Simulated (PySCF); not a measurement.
# C₈H₁₆: NMR shifts at several levels of theory, part 2 of 2

PySCF 2.14.0. Atoms count from 0.

### 5 NMR shieldings: wB97X-D/pcSseg-1

The job: settings as JSON, then the geometry in Å.

```
{"job": {"kind": "nmr", "xc": "wB97X-D", "basis": "pcSseg-1", "pop": false}, "charge": 0, "multiplicity": 1}
C      1.702049    -0.741496    -0.283046
C      1.726454     0.737961     0.095919
C      0.686757     1.671813    -0.520763
C     -0.705125     1.738975     0.104553
C     -1.732554     0.672862    -0.271670
C     -1.696269    -0.670437     0.454701
C     -0.716263    -1.739031    -0.026006
C      0.734423    -1.671337     0.446826
H      2.716478    -1.132218    -0.097503
H      1.550223    -0.837567    -1.374218
H      2.714944     1.124726    -0.203240
H      1.699335     0.834694     1.197216
H      0.592702     1.452790    -1.600677
H      1.106492     2.690318    -0.468792
H     -0.610621     1.784063     1.205450
H     -1.136288     2.710951    -0.187928
H     -1.699317     0.500267    -1.363480
H     -2.726501     1.110053    -0.079054
H     -1.548417    -0.497504     1.536967
H     -2.705979    -1.105256     0.367515
H     -0.739452    -1.787221    -1.130613
H     -1.114933    -2.709607     0.313496
H      1.145172    -2.690639     0.354856
H      0.756712    -1.447161     1.529502
```

With the program's defaults for keys left out, this is: GIAO wB97X-D/pcSseg-1 NMR shielding, non-relativistic, gas phase.

Standard output:

```text
coarse grid: 18608 points
cycle   1  E = -314.2637458005  dE =  1.052e+00  |g| = 2.880e-01  |ddm| = 4.106e+00
cycle   2  E = -314.2789953201  dE = -1.525e-02  |g| = 2.077e-01  |ddm| = 4.529e-01
cycle   3  E = -314.2896644737  dE = -1.067e-02  |g| = 3.606e-02  |ddm| = 1.960e-01
cycle   4  E = -314.2900286097  dE = -3.641e-04  |g| = 5.993e-03  |ddm| = 4.542e-02
cycle   5  E = -314.2900378006  dE = -9.191e-06  |g| = 6.439e-04  |ddm| = 9.033e-03
final grid: 175616 points
cycle   6  E = -314.3441987418  dE = -3.330e-04  |g| = 4.886e-03  |ddm| = 5.097e-02
cycle   7  E = -314.3442043393  dE = -5.597e-06  |g| = 3.464e-03  |ddm| = 1.187e-02
cycle   8  E = -314.3442070938  dE = -2.755e-06  |g| = 6.508e-04  |ddm| = 3.197e-03
cycle   9  E = -314.3442072559  dE = -1.621e-07  |g| = 9.176e-05  |ddm| = 1.514e-03
cycle  10  E = -314.3442072589  dE = -3.035e-09  |g| = 3.385e-05  |ddm| = 2.334e-04
cycle  11  E = -314.3442072593  dE = -3.447e-10  |g| = 1.056e-05  |ddm| = 6.371e-05
converged SCF energy = -314.3442072593

GIAO shielding tensors (ppm)
atom      isotropic    diamagn.    paramagn.     s11        s22        s33       span
  0 C      150.238     244.724     -94.486    140.019    153.688    157.008     16.989
  1 C      150.230     244.707     -94.477    140.127    153.607    156.957     16.830
  2 C      150.174     244.707     -94.532    140.093    153.540    156.891     16.798
  3 C      150.235     244.711     -94.476    140.098    153.634    156.972     16.874
  4 C      150.254     244.724     -94.470    140.036    153.697    157.030     16.994
  5 C      150.194     244.730     -94.536    139.993    153.649    156.941     16.947
  6 C      150.166     244.722     -94.556    140.013    153.608    156.876     16.863
  7 C      150.223     244.730     -94.507    140.040    153.651    156.978     16.938
  8 H       29.616      29.307       0.309     23.565     29.213     36.071     12.506
  9 H       30.406      30.490      -0.084     27.400     29.185     34.633      7.233
 10 H       29.620      29.295       0.325     23.574     29.208     36.078     12.504
 11 H       30.402      30.473      -0.071     27.376     29.179     34.652      7.276
 12 H       30.401      30.474      -0.073     27.366     29.182     34.654      7.288
 13 H       29.619      29.290       0.329     23.576     29.204     36.076     12.501
 14 H       30.404      30.480      -0.076     27.383     29.183     34.645      7.262
 15 H       29.619      29.299       0.320     23.570     29.209     36.077     12.507
 16 H       30.406      30.486      -0.080     27.401     29.180     34.637      7.236
 17 H       29.617      29.307       0.310     23.568     29.208     36.073     12.504
 18 H       30.405      30.485      -0.080     27.393     29.181     34.641      7.248
 19 H       29.617      29.301       0.316     23.573     29.203     36.073     12.501
 20 H       30.403      30.478      -0.075     27.380     29.181     34.649      7.268
 21 H       29.617      29.296       0.322     23.576     29.201     36.076     12.500
 22 H       29.618      29.303       0.314     23.571     29.207     36.076     12.505
 23 H       30.404      30.483      -0.079     27.392     29.181     34.640      7.249
```

Wall time 28 s (8 threads of Intel Xeon Platinum 8488C (Sapphire Rapids), shared host).

In short: δ C0 34.3, H8 1.37 ppm (means over like atoms).

### 6 Nuclear shieldings: KT2/pcSseg-1

The job, as its differences from that of step 5:

```diff
@@ -1,2 +1,2 @@
-{"job": {"kind": "nmr", "xc": "wB97X-D", "basis": "pcSseg-1", "pop": false}, "charge": 0, "multiplicity": 1}
+{"job": {"kind": "nmr", "xc": "KT2", "basis": "pcSseg-1", "pop": false}, "charge": 0, "multiplicity": 1}
 C      1.702049    -0.741496    -0.283046
```

Method: GIAO KT2/pcSseg-1 NMR shielding, non-relativistic, gas phase.

Standard output:

```text
coarse grid: 18608 points
cycle   1  E = -319.8685252423  dE =  4.482e-01  |g| = 6.308e-01  |ddm| = 4.217e+00
cycle   2  E = -319.6861617426  dE =  1.824e-01  |g| = 1.045e+00  |ddm| = 1.719e+00
cycle   3  E = -319.9863821458  dE = -3.002e-01  |g| = 9.528e-02  |ddm| = 1.154e+00
cycle   4  E = -319.9885465634  dE = -2.164e-03  |g| = 9.590e-03  |ddm| = 1.449e-01
cycle   5  E = -319.9885699712  dE = -2.341e-05  |g| = 1.853e-03  |ddm| = 1.686e-02
cycle   6  E = -319.9885709383  dE = -9.671e-07  |g| = 2.600e-04  |ddm| = 2.540e-03
final grid: 175616 points
cycle   7  E = -319.9893426667  dE = -3.691e-04  |g| = 1.640e-02  |ddm| = 6.312e-02
cycle   8  E = -319.9892350479  dE =  1.076e-04  |g| = 2.555e-02  |ddm| = 3.646e-02
cycle   9  E = -319.9894092506  dE = -1.742e-04  |g| = 2.241e-03  |ddm| = 2.587e-02
cycle  10  E = -319.9894104932  dE = -1.243e-06  |g| = 2.748e-04  |ddm| = 3.329e-03
cycle  11  E = -319.9894105158  dE = -2.265e-08  |g| = 2.933e-05  |ddm| = 3.587e-04
cycle  12  E = -319.9894105160  dE = -1.273e-10  |g| = 1.883e-05  |ddm| = 3.854e-05
converged SCF energy = -319.9894105160

GIAO shielding tensors (ppm)
atom      isotropic    diamagn.    paramagn.     s11        s22        s33       span
  0 C      146.041     247.259    -101.218    134.633    149.338    154.151     19.519
  1 C      146.032     247.251    -101.220    134.748    149.243    154.104     19.357
  2 C      145.976     247.251    -101.275    134.716    149.171    154.040     19.325
  3 C      146.032     247.248    -101.216    134.711    149.268    154.116     19.405
  4 C      146.053     247.259    -101.206    134.655    149.338    154.167     19.512
  5 C      145.993     247.265    -101.272    134.611    149.276    154.091     19.480
  6 C      145.964     247.257    -101.293    134.633    149.235    154.023     19.390
  7 C      146.020     247.263    -101.244    134.652    149.287    154.121     19.469
  8 H       29.197      29.132       0.066     23.422     28.991     35.179     11.756
  9 H       30.069      31.111      -1.042     27.192     29.068     33.947      6.755
 10 H       29.201      29.122       0.078     23.431     28.985     35.187     11.756
 11 H       30.065      31.094      -1.030     27.168     29.061     33.965      6.797
 12 H       30.062      31.092      -1.030     27.157     29.064     33.967      6.810
 13 H       29.200      29.117       0.083     23.433     28.981     35.185     11.753
 14 H       30.066      31.100      -1.034     27.175     29.065     33.958      6.783
 15 H       29.199      29.124       0.076     23.427     28.987     35.184     11.757
 16 H       30.069      31.108      -1.039     27.194     29.064     33.950      6.756
 17 H       29.199      29.132       0.067     23.427     28.988     35.182     11.755
 18 H       30.067      31.104      -1.037     27.184     29.064     33.954      6.770
 19 H       29.198      29.128       0.070     23.431     28.982     35.182     11.750
 20 H       30.066      31.096      -1.030     27.172     29.063     33.963      6.791
 21 H       29.199      29.123       0.076     23.434     28.978     35.185     11.750
 22 H       29.199      29.129       0.070     23.430     28.985     35.184     11.754
 23 H       30.068      31.105      -1.037     27.185     29.064     33.954      6.769
```

Wall time 19 s (8 threads of Intel Xeon Platinum 8488C (Sapphire Rapids), shared host).

In short: δ C0 37.2, H8 1.55 ppm (means over like atoms).

### 7 Shielding tensors: HF/pcSseg-1

The job, as its differences from that of step 6:

```diff
@@ -1,2 +1,2 @@
-{"job": {"kind": "nmr", "xc": "KT2", "basis": "pcSseg-1", "pop": false}, "charge": 0, "multiplicity": 1}
+{"job": {"kind": "nmr", "xc": "HF", "basis": "pcSseg-1", "pop": false}, "charge": 0, "multiplicity": 1}
 C      1.702049    -0.741496    -0.283046
```

Level: GIAO HF/pcSseg-1 NMR shielding, non-relativistic, gas phase.

Standard output:

```text
final grid: 175616 points
cycle   1  E = -312.1127494360  dE =  1.692e+00  |g| = 4.654e-01  |ddm| = 4.016e+00
cycle   2  E = -312.1904551737  dE = -7.771e-02  |g| = 1.300e-01  |ddm| = 5.019e-01
cycle   3  E = -312.1961329634  dE = -5.678e-03  |g| = 5.070e-02  |ddm| = 1.834e-01
cycle   4  E = -312.1968405385  dE = -7.076e-04  |g| = 6.541e-03  |ddm| = 5.554e-02
cycle   5  E = -312.1968531094  dE = -1.257e-05  |g| = 1.157e-03  |ddm| = 8.009e-03
cycle   6  E = -312.1968538023  dE = -6.929e-07  |g| = 1.805e-04  |ddm| = 2.497e-03
cycle   7  E = -312.1968538234  dE = -2.105e-08  |g| = 3.624e-05  |ddm| = 4.322e-04
cycle   8  E = -312.1968538242  dE = -8.831e-10  |g| = 4.478e-06  |ddm| = 1.027e-04
converged SCF energy = -312.1968538242

GIAO shielding tensors (ppm)
atom      isotropic    diamagn.    paramagn.     s11        s22        s33       span
  0 C      159.657     241.572     -81.915    150.703    162.802    165.464     14.761
  1 C      159.641     241.553     -81.911    150.783    162.730    165.411     14.629
  2 C      159.594     241.550     -81.956    150.755    162.677    165.352     14.597
  3 C      159.646     241.558     -81.911    150.765    162.750    165.424     14.659
  4 C      159.667     241.571     -81.904    150.717    162.808    165.476     14.759
  5 C      159.611     241.576     -81.964    150.666    162.766    165.402     14.736
  6 C      159.588     241.569     -81.980    150.686    162.736    165.342     14.656
  7 C      159.638     241.575     -81.937    150.708    162.774    165.431     14.723
  8 H       30.117      29.841       0.276     23.779     29.376     37.196     13.416
  9 H       30.831      29.736       1.095     27.752     29.320     35.423      7.671
 10 H       30.121      29.831       0.289     23.789     29.372     37.202     13.413
 11 H       30.827      29.725       1.102     27.728     29.312     35.442      7.713
 12 H       30.826      29.727       1.099     27.719     29.316     35.443      7.724
 13 H       30.120      29.825       0.295     23.791     29.369     37.201     13.409
 14 H       30.829      29.730       1.099     27.735     29.317     35.435      7.699
 15 H       30.119      29.833       0.286     23.785     29.373     37.200     13.415
 16 H       30.831      29.734       1.098     27.752     29.315     35.427      7.674
 17 H       30.118      29.840       0.278     23.783     29.373     37.198     13.415
 18 H       30.830      29.733       1.096     27.744     29.315     35.430      7.686
 19 H       30.118      29.836       0.282     23.788     29.368     37.198     13.410
 20 H       30.829      29.730       1.099     27.733     29.315     35.438      7.706
 21 H       30.119      29.831       0.288     23.792     29.366     37.201     13.409
 22 H       30.119      29.838       0.281     23.786     29.371     37.200     13.414
 23 H       30.830      29.734       1.097     27.745     29.315     35.431      7.686
```

Wall time 12 s (8 threads of Intel Xeon Platinum 8488C (Sapphire Rapids), shared host).

Key values: δ C0 31.2, H8 1.21 ppm (means over like atoms).

### 8 Run by run: NMR shifts

Shifts (ppm), means over like atoms, with basis size and wall time:

```
             run    C0    H8  functions  time
   PBE0/pcSseg-1  35.1  1.42        216  23 s
    PBE/pcSseg-1  37.4  1.53        216  19 s
wB97X-D/pcSseg-1  34.3  1.37        216  28 s
    KT2/pcSseg-1  37.2  1.55        216  19 s
     HF/pcSseg-1  31.2  1.21        216  12 s
```

### 9 Summary of results

This closing draws on all 2 parts.

| quantity | value |
| --- | --- |
| point group | D4d |
| rotational constants (main isotopes) | 2.14, 2.14, 1.18 GHz |
| ¹³C shifts against TMS (PBE0/pcSseg-1, means over atoms taken as alike) | 35.1 ppm |
| ¹H shifts against TMS (PBE0/pcSseg-1, means over atoms taken as alike) | 1.42 ppm |
| range of the shift of C0 | 31.2 to 37.4 ppm |

Single values in the summary come from the first run of each kind that ended normally (PBE0/pcSseg-1), which need not be the best level. The optimisation took 13 steps and gained 0.113 eV; among the close pairs (by a distance rule), C5–H18 changed most, from 1.091 to 1.106 Å. No frequency check was run at this level, so the end point may be a saddle. At PBE0/pcSseg-1: The largest span, 17 ppm, is at C0, C1, C2, C3, C4 and 3 more, where the paramagnetic term is -95 ppm. In ppm, C0 (with its like atoms) moves most: its shift spreads over 6.1 ppm, from 31.2 (HF/pcSseg-1) to 37.4 (PBE/pcSseg-1).
